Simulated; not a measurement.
# No in [Rn] 5f14 7s1 6d1: an all-electron calculation

Wanted: eigenvalues, radial structure and energy terms of neutral nobelium.

Program: a radial shooting solver on a logarithmic mesh, Libxc functionals. Level of theory: Dirac Kohn-Sham, B86b exchange with PBE correlation, spin-unpolarised, spherical densities, finite nucleus; open shells are shared between the two j in proportion to 2j + 1. These are calculated values, not measurements, unless marked.

## Step 1: Starting point

```
element            : nobelium (Z = 102)
charge             : 0
electrons          : 102
configuration      : [Rn] 5f14 7s1 6d1
nuclear rms radius : 5.8989 fm
```

Outer shells as boxes (Hund's rule):

No
```
[Rn] core
5f [↑↓][↑↓][↑↓][↑↓][↑↓][↑↓][↑↓]
7s [↑ ]
6d [↑ ][  ][  ][  ][  ]
```

In the logs a row gives level, spin channel, occupation and eigenvalue; Etot, Ekin, Encl (electron-nucleus), Eh (Hartree) and Exc are energies, all in hartree; err is the last residual, it the number of iterations.

## Step 2: The run

The run's settings:

```text
Z 102
configuration [Rn] 5f14 7s1 6d1 7p0 6f0
relativity Dirac
functional b86_mgc,pbe
spin unpolarised
j_filling average
nucleus finite rms 5.8989 fm
c 137.035999084
```

Standard output:

```text
1s1/2   1   2.0000       -5493.23157560
2s1/2   1   2.0000       -1068.57831286
2p1/2   1   2.0000       -1036.01430229
2p3/2   1   4.0000        -797.62199450
3s1/2   1   2.0000        -278.15908920
3p1/2   1   2.0000        -262.81422108
3p3/2   1   4.0000        -206.42400973
3d3/2   1   4.0000        -182.31106467
3d5/2   1   6.0000        -171.65155477
4s1/2   1   2.0000         -74.81013845
4p1/2   1   2.0000         -67.58369301
4p3/2   1   4.0000         -52.14141200
4d3/2   1   4.0000         -40.76289061
4d5/2   1   6.0000         -38.05438150
4f5/2   1   6.0000         -23.06155341
4f7/2   1   8.0000         -22.30029058
5s1/2   1   2.0000         -17.25665564
5p1/2   1   2.0000         -14.22520850
5p3/2   1   4.0000         -10.16206639
5d3/2   1   4.0000          -5.73156861
5d5/2   1   6.0000          -5.13544212
5f5/2   1   6.0000          -0.26991950
5f7/2   1   8.0000          -0.18426999
6s1/2   1   2.0000          -2.33649991
6p1/2   1   2.0000          -1.43136934
6p3/2   1   4.0000          -0.82806516
7s1/2   1   1.0000          -0.16596240
6d3/2   1   0.4000          -0.03291553
6d5/2   1   0.6000          -0.02032296
7p1/2   1   0.0000          -0.05978881
7p3/2   1   0.0000          -0.03729505
6f5/2   1   0.0000           0.00023506
6f7/2   1   0.0000           0.00023506
Etot -36761.710749716745
Ekin 48013.953965380926
Encl -97705.88075845034
Eh 13515.668236375634
Exc -585.4521930229695
err 2.107744641197835e-09
it 17
```

## Step 3: Shells

Sizes of the orbitals, from the radial functions (bohr):

| level | occupation | energy (eV) | <r> | outermost maximum (interpolated) | 90 % within | nodes |
| --- | --- | --- | --- | --- | --- | --- |
| 1s1/2 | 2 | -149478 | 0.01162 | 0.00664 | 0.0218 | 0 |
| 2s1/2 | 2 | -29077 | 0.04784 | 0.0411 | 0.0764 | 1 |
| 2p1/2 | 2 | -28191 | 0.03804 | 0.0283 | 0.0654 | 0 |
| 2p3/2 | 4 | -21704 | 0.04974 | 0.0386 | 0.0810 | 0 |
| 3s1/2 | 2 | -7569.1 | 0.1253 | 0.117 | 0.186 | 2 |
| 3p1/2 | 2 | -7151.5 | 0.1168 | 0.107 | 0.178 | 1 |
| 3p3/2 | 4 | -5617.1 | 0.1377 | 0.128 | 0.207 | 1 |
| 3d3/2 | 4 | -4960.9 | 0.1180 | 0.0973 | 0.184 | 0 |
| 3d5/2 | 6 | -4670.9 | 0.1240 | 0.102 | 0.191 | 0 |
| 4s1/2 | 2 | -2035.7 | 0.2700 | 0.259 | 0.387 | 3 |
| 4p1/2 | 2 | -1839.0 | 0.2665 | 0.254 | 0.387 | 2 |
| 4p3/2 | 4 | -1418.8 | 0.3060 | 0.292 | 0.441 | 2 |
| 4d3/2 | 4 | -1109.2 | 0.2991 | 0.278 | 0.442 | 1 |
| 4d5/2 | 6 | -1035.5 | 0.3103 | 0.289 | 0.457 | 1 |
| 4f5/2 | 6 | -627.54 | 0.2921 | 0.240 | 0.448 | 0 |
| 4f7/2 | 8 | -606.82 | 0.2974 | 0.244 | 0.455 | 0 |
| 5s1/2 | 2 | -469.58 | 0.5464 | 0.525 | 0.770 | 4 |
| 5p1/2 | 2 | -387.09 | 0.5612 | 0.534 | 0.797 | 3 |
| 5p3/2 | 4 | -276.52 | 0.6438 | 0.609 | 0.915 | 3 |
| 5d3/2 | 4 | -155.96 | 0.7007 | 0.642 | 1.02 | 2 |
| 5d5/2 | 6 | -139.74 | 0.7287 | 0.665 | 1.06 | 2 |
| 6s1/2 | 2 | -63.579 | 1.210 | 1.10 | 1.73 | 5 |
| 6p1/2 | 2 | -38.950 | 1.350 | 1.19 | 1.96 | 4 |
| 6p3/2 | 4 | -22.533 | 1.657 | 1.42 | 2.43 | 4 |
| 5f5/2 | 6 | -7.345 | 1.039 | 0.777 | 1.67 | 1 |
| 5f7/2 | 8 | -5.014 | 1.088 | 0.795 | 1.77 | 1 |
| 7s1/2 | 1 | -4.516 | 3.751 | 3.09 | 5.61 | 6 |
| 7p1/2 | 0 | -1.627 | 5.341 | 4.22 | 8.24 | 5 |
| 7p3/2 | 0 | -1.015 | 6.767 | 5.33 | 10.4 | 5 |
| 6d3/2 | 0.4 | -0.896 | 4.024 | 2.28 | 7.11 | 3 |
| 6d5/2 | 0.6 | -0.553 | 4.958 | 2.66 | 8.91 | 3 |

Radial density 4πr²ρ:

| r (bohr) | 4πr²ρ (e/bohr) |
| --- | --- |
| 0.000582 | 21.32 |
| 0.000972 | 39.78 |
| 0.00162 | 69.71 |
| 0.00271 | 111.2 |
| 0.00452 | 153.1 |
| 0.00753 | 169.3 |
| 0.0126 | 150.6 |
| 0.0210 | 158.8 |
| 0.0350 | 202.2 |
| 0.0584 | 167.4 |
| 0.0975 | 200.5 |
| 0.163 | 136.7 |
| 0.271 | 146.9 |
| 0.453 | 57.61 |
| 0.756 | 44.45 |
| 1.26 | 17.21 |
| 2.10 | 3.801 |
| 3.51 | 0.6776 |
| 5.86 | 0.1678 |
| 9.77 | 0.02338 |

Radial Coulomb (F) and exchange (G) integrals, eV:

| integral | shells | value |
| --- | --- | --- |
| F0 | 6d5/2, 6d5/2 | 5.202 |
| F2 | 6d5/2, 6d5/2 | 2.292 |
| F4 | 6d5/2, 6d5/2 | 1.408 |
| F0 | 6d5/2, 6d3/2 | 5.717 |
| F2 | 6d5/2, 6d3/2 | 2.525 |
| F4 | 6d5/2, 6d3/2 | 1.554 |
| G0 | 6d5/2, 6d3/2 | 5.604 |
| G2 | 6d5/2, 6d3/2 | 2.508 |
| G4 | 6d5/2, 6d3/2 | 1.549 |
| F0 | 6d5/2, 7s1/2 | 5.791 |

X-ray form factor f at sin θ/λ (1/Å): 0.05: 100.43, 0.15: 92.52, 0.25: 82.77, 0.4: 69.15, 0.6: 55.86, 1: 40.13, 1.5: 28.87.

## Step 4: Results

```
                        quantity                   value
                    total energy     -36761.7107 hartree
exchange-correlation share of it                  1.59 %
                            −T/E                  1.3061
          highest occupied level        6d5/2, -0.553 eV
    most extended occupied level  6d5/2, <r> = 4.96 bohr
 radius at density 0.001 e/bohr³               4.87 bohr
    maxima of the radial density                       5
```

7 principal shells are occupied and 5 maxima appear in the radial density; where shells overlap, one shows as a shoulder or not at all. −T/E is 1.306: with relativity the kinetic term as defined here no longer equals −E. This is not the tabulated ground configuration, so its levels and sizes aren't those of the ground state, and no measured value stands beside it.

The run behind this took 0.26 s of wall time on one thread (processor not recorded).
